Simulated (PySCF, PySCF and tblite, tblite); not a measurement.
# C₈H₁₀O: conformers and averaged spectra, part 4 of 4

PySCF and tblite. Atoms count from 0. The steps go on from the part before.

## 15. Shieldings, conformer 3: WP04/cc-pVDZ

The job: settings as JSON, then the geometry in Å.

```
{"job": {"xc": "WP04", "basis": "cc-pVDZ", "kind": "nmr", "pop": false}, "charge": 0, "multiplicity": 1}
C      3.291764     1.580355    -0.228682
C      2.555137     0.695325     0.096823
C      1.630585    -0.360435     0.469020
C      0.226816     0.164912     0.663808
C     -0.591240    -0.417860    -0.205558
C     -2.056054    -0.255084    -0.440024
C     -2.715395     0.715572     0.529469
O      0.024905    -1.335680    -1.017569
C      1.405576    -1.379569    -0.675491
H      3.947931     2.350837    -0.504875
H      2.009024    -0.848461     1.375733
H     -0.012072     0.912886     1.390737
H     -2.523298    -1.240904    -0.363679
H     -2.199103     0.085684    -1.469468
H     -3.779679     0.786924     0.318644
H     -2.278049     1.706239     0.435683
H     -2.588961     0.376508     1.554571
H      1.651163    -2.401845    -0.371264
H      1.991144    -1.126154    -1.565342
```

What it wrote:

```text
coarse grid: 15976 points
cycle   1  E = -395.0857037010  dE =  1.264e+00  |g| = 8.892e-01  |ddm| = 9.705e+00
cycle   2  E = -394.9233114843  dE =  1.624e-01  |g| = 1.283e+00  |ddm| = 3.538e+00
cycle   3  E = -395.2510064023  dE = -3.277e-01  |g| = 2.756e-01  |ddm| = 1.903e+00
cycle   4  E = -395.2668163908  dE = -1.581e-02  |g| = 8.166e-02  |ddm| = 4.993e-01
cycle   5  E = -395.2678213133  dE = -1.005e-03  |g| = 5.215e-02  |ddm| = 1.793e-01
cycle   6  E = -395.2684579828  dE = -6.367e-04  |g| = 1.582e-02  |ddm| = 8.389e-02
cycle   7  E = -395.2685132305  dE = -5.525e-05  |g| = 6.117e-03  |ddm| = 2.668e-02
cycle   8  E = -395.2685226797  dE = -9.449e-06  |g| = 9.750e-04  |ddm| = 9.415e-03
final grid: 154592 points
cycle   9  E = -395.3012822560  dE = -5.998e-05  |g| = 1.106e-02  |ddm| = 1.051e-01
cycle  10  E = -395.3012456027  dE =  3.665e-05  |g| = 1.708e-02  |ddm| = 4.564e-02
cycle  11  E = -395.3013085713  dE = -6.297e-05  |g| = 4.366e-03  |ddm| = 2.712e-02
cycle  12  E = -395.3013130330  dE = -4.462e-06  |g| = 8.874e-04  |ddm| = 6.573e-03
cycle  13  E = -395.3013132135  dE = -1.805e-07  |g| = 2.752e-04  |ddm| = 1.449e-03
cycle  14  E = -395.3013132284  dE = -1.497e-08  |g| = 9.596e-05  |ddm| = 4.582e-04
cycle  15  E = -395.3013132305  dE = -2.042e-09  |g| = 4.159e-05  |ddm| = 2.040e-04
cycle  16  E = -395.3013132309  dE = -4.356e-10  |g| = 7.501e-06  |ddm| = 6.752e-05
converged SCF energy = -395.3013132309

GIAO shielding tensors (ppm)
atom      isotropic    diamagn.    paramagn.     s11        s22        s33       span
  0 C      127.494     269.078    -141.584     67.070     68.916    246.496    179.426
  1 C      113.406     246.538    -133.132     17.804     26.836    295.578    277.774
  2 C      149.410     257.679    -108.269    126.700    156.988    164.542     37.841
  3 C       94.802     261.161    -166.359     18.261    122.301    143.844    125.583
  4 C       28.920     257.870    -228.950    -54.331     57.516     83.574    137.904
  5 C      163.178     252.571     -89.392    154.177    159.688    175.670     21.494
  6 C      175.789     247.337     -71.548    167.517    173.962    185.888     18.371
  7 O      197.282     398.845    -201.563    137.769    165.533    288.544    150.775
  8 C      113.843     249.683    -135.841     76.552    107.392    157.585     81.033
  9 H       30.662      36.455      -5.793     25.927     26.079     39.981     14.054
 10 H       28.288      28.728      -0.440     24.388     27.341     33.135      8.747
 11 H       27.601      38.280     -10.679     24.719     26.996     31.088      6.369
 12 H       30.008      29.547       0.461     25.462     29.634     34.929      9.467
 13 H       29.947      31.329      -1.382     25.675     29.378     34.789      9.114
 14 H       30.995      25.689       5.306     26.837     28.649     37.499     10.662
 15 H       30.868      33.105      -2.237     27.074     29.897     35.633      8.559
 16 H       30.951      31.782      -0.831     27.286     29.706     35.861      8.575
 17 H       27.590      28.839      -1.249     23.485     27.409     31.875      8.390
 18 H       27.622      30.048      -2.425     23.733     27.852     31.282      7.550
```

It took 27 s on 1 thread of AMD EPYC 7B13, shared host; peak memory 0.95 GiB.

In short: HOMO -7.22 eV, LUMO -1.23 eV; dipole 0.68 D.

## 16. Single-point energy, conformer 3: BP86/pcseg-1

The job, as its differences from that of step 15:

```diff
@@ -1,2 +1,2 @@
-{"job": {"xc": "WP04", "basis": "cc-pVDZ", "kind": "nmr", "pop": false}, "charge": 0, "multiplicity": 1}
+{"job": {"xc": "BP86", "basis": "pcseg-1", "kind": "sp"}, "charge": 0, "multiplicity": 1}
 C      3.291764     1.580355    -0.228682
```

What it wrote:

```text
coarse grid: 15976 points
cycle   1  E = -385.7012607676  dE =  1.123e+00  |g| = 6.996e-01  |ddm| = 4.840e+00
cycle   2  E = -385.5654474689  dE =  1.358e-01  |g| = 1.070e+00  |ddm| = 1.773e+00
cycle   3  E = -385.8137689499  dE = -2.483e-01  |g| = 2.078e-01  |ddm| = 1.111e+00
cycle   4  E = -385.8211753105  dE = -7.406e-03  |g| = 7.939e-02  |ddm| = 2.545e-01
cycle   5  E = -385.8222849074  dE = -1.110e-03  |g| = 4.034e-02  |ddm| = 1.245e-01
cycle   6  E = -385.8226781631  dE = -3.933e-04  |g| = 1.196e-02  |ddm| = 4.901e-02
cycle   7  E = -385.8227035327  dE = -2.537e-05  |g| = 6.800e-03  |ddm| = 1.594e-02
cycle   8  E = -385.8227151708  dE = -1.164e-05  |g| = 1.352e-03  |ddm| = 7.194e-03
cycle   9  E = -385.8227156558  dE = -4.850e-07  |g| = 2.650e-04  |ddm| = 1.849e-03
final grid: 154592 points
cycle  10  E = -385.9162895423  dE = -5.350e-05  |g| = 1.041e-02  |ddm| = 5.750e-02
cycle  11  E = -385.9162012979  dE =  8.824e-05  |g| = 2.313e-02  |ddm| = 2.830e-02
cycle  12  E = -385.9163074026  dE = -1.061e-04  |g| = 3.933e-03  |ddm| = 2.375e-02
cycle  13  E = -385.9163113189  dE = -3.916e-06  |g| = 9.400e-04  |ddm| = 4.952e-03
cycle  14  E = -385.9163114689  dE = -1.500e-07  |g| = 4.148e-04  |ddm| = 1.186e-03
cycle  15  E = -385.9163115353  dE = -6.640e-08  |g| = 1.407e-04  |ddm| = 4.538e-04
cycle  16  E = -385.9163115129  dE =  2.235e-08  |g| = 2.960e-05  |ddm| = 1.574e-04
cycle  17  E = -385.9163115404  dE = -2.754e-08  |g| = 8.060e-06  |ddm| = 3.626e-05
cycle  18  E = -385.9163115405  dE = -1.569e-11  |g| = 1.950e-06  |ddm| = 1.224e-05
converged SCF energy = -385.9163115405
```

It took 32 s on 1 thread of AMD EPYC 7B13, shared host.

Key values: HOMO -5.16 eV, LUMO -0.38 eV; dipole 0.62 D.

## 17. The ensemble: properties at WP04/cc-pVDZ

The job: settings as JSON, then the geometry in Å.

```
{"job": {"study": "conf", "smiles": "C#C[C@H]1C=C(CC)OC1", "search": {"seed": 3576, "n_embed": 60, "ff_keep": 14, "window": 5.0, "nmax": 5, "temps": [298.15, 320, 350, 400, 800], "t_ref": 298.15, "order": 0.001, "w0": 50.0}, "level": {"nmr": {"xc": "WP04", "basis": "cc-pVDZ"}, "sp": {"xc": "BP86", "basis": "pcseg-1"}, "change": "WP04/cc-pVDZ; energies BP86/pcseg-1", "top": 4}, "kind": "conf"}, "charge": 0, "multiplicity": 1}
C      3.291764     1.580355    -0.228682
C      2.555137     0.695325     0.096823
C      1.630585    -0.360435     0.469020
C      0.226816     0.164912     0.663808
C     -0.591240    -0.417860    -0.205558
C     -2.056054    -0.255084    -0.440024
C     -2.715395     0.715572     0.529469
O      0.024905    -1.335680    -1.017569
C      1.405576    -1.379569    -0.675491
H      3.947931     2.350837    -0.504875
H      2.009024    -0.848461     1.375733
H     -0.012072     0.912886     1.390737
H     -2.523298    -1.240904    -0.363679
H     -2.199103     0.085684    -1.469468
H     -3.779679     0.786924     0.318644
H     -2.278049     1.706239     0.435683
H     -2.588961     0.376508     1.554571
H      1.651163    -2.401845    -0.371264
H      1.991144    -1.126154    -1.565342
```

What it wrote:

```text
conformer  sym    E(xTB)   E(DFT)   G(298.15 K)  weight  dipole/D
    1     C1      0.000    0.446    0.431   0.2420    0.445
    2     C1      0.021    0.402    0.396   0.2569    0.633
    3     C1      0.086    0.000    0.000   0.5011    0.616

mean shielding (ppm) by class
class atoms        298.15 K      320 K      350 K      400 K      800 K
  0 C  0            127.482    127.482    127.482    127.481     127.48
  1 C  1            113.393    113.393    113.392    113.392    113.389
  2 C  2            149.386    149.386    149.385    149.384    149.381
  3 C  3             94.403     94.392      94.38     94.364     94.311
  4 C  4             28.992     28.994     28.996     28.999     29.009
  5 C  5            162.387    162.366    162.342     162.31    162.203
  6 C  6            173.797    173.744    173.683    173.602    173.332
  7 O  7            198.864    198.905    198.954    199.017    199.228
  8 C  8            113.652    113.647    113.641    113.633    113.607
  9 H  9             30.662     30.662     30.662     30.662     30.663
 10 H  10            28.293     28.293     28.293     28.294     28.294
 11 H  11            27.584     27.584     27.583     27.582      27.58
 12 H  12            29.976     29.975     29.974     29.972     29.968
 13 H  13            29.949     29.949     29.949     29.949      29.95
 14 H  14,15,16      30.936     30.936     30.936     30.936     30.935
 15 H  17            27.581     27.581     27.581     27.581     27.579
 16 H  18            27.612     27.612     27.612     27.612      27.61
```

Wall time 2.9 min (1 thread of AMD EPYC 7B13, shared host). This counts the runs that the step sums up.

Against the first level, at 298 K (shieldings, ppm; largest changes first):

| atoms | CAM-B3LYP/pcSseg-1 in dimethylsulfoxide | WP04/cc-pVDZ | change |
| --- | --- | --- | --- |
| C1 | 89.5 | 113.4 | +23.9 |
| C4 | 7.7 | 29.0 | +21.3 |
| C0 | 108.0 | 127.5 | +19.5 |
| C3 | 83.5 | 94.4 | +10.9 |
| C8 | 104.7 | 113.7 | +8.9 |
| O7 | 205.7 | 198.9 | -6.8 |
| C5 | 159.6 | 162.4 | +2.8 |
| C6 | 171.8 | 173.8 | +2.0 |
| H9 | 29.69 | 30.66 | +0.98 |
| H17 | 26.83 | 27.58 | +0.75 |

Weights: from CAM-B3LYP/pcSseg-1 in dimethylsulfoxide energies 1: 23 %, 2: 27 %, 3: 51 %; from BP86/pcseg-1 energies 1: 24 %, 2: 26 %, 3: 50 % (with a dispersion term where the level has one and the same thermal terms, so they don't follow from the SCF energies alone). Times: 4.2 min and 2.9 min.

## 18. Results

The summary covers parts 1 to 4.

```
                                                     quantity                                                 value
                                                   conformers   3; the first in weight is no. 3 (C1), 51 % at 298 K
                                      root-mean-square dipole                                                0.84 D
averaged ¹³C shifts (CAM-B3LYP/pcSseg-1 in dimethylsulfoxide)  178.3, 102.5, 96.6, 81.3, 78.0, 36.8, 26.4, 14.3 ppm
 averaged ¹H shifts (CAM-B3LYP/pcSseg-1 in dimethylsulfoxide)    4.93, 4.85, 4.63, 3.98, 2.22, 2.19, 2.07, 1.20 ppm
```

In words: Conformer 3 leads with 51 % at 298 K, and its share goes from 51 % at 298 K to 39 % at 800 K. xTB puts no. 1 lowest, DFT no. 3. Among conformers over 5 %, C6 differs by 5.1 ppm, while the average moves by 0.6 ppm from 298 to 800 K. Going from CAM-B3LYP/pcSseg-1 in dimethylsulfoxide to WP04/cc-pVDZ moves C1 most, by 23.9 ppm of raw shielding; the energies behind both averages, dispersion terms included where typed, rank the same conformer first.
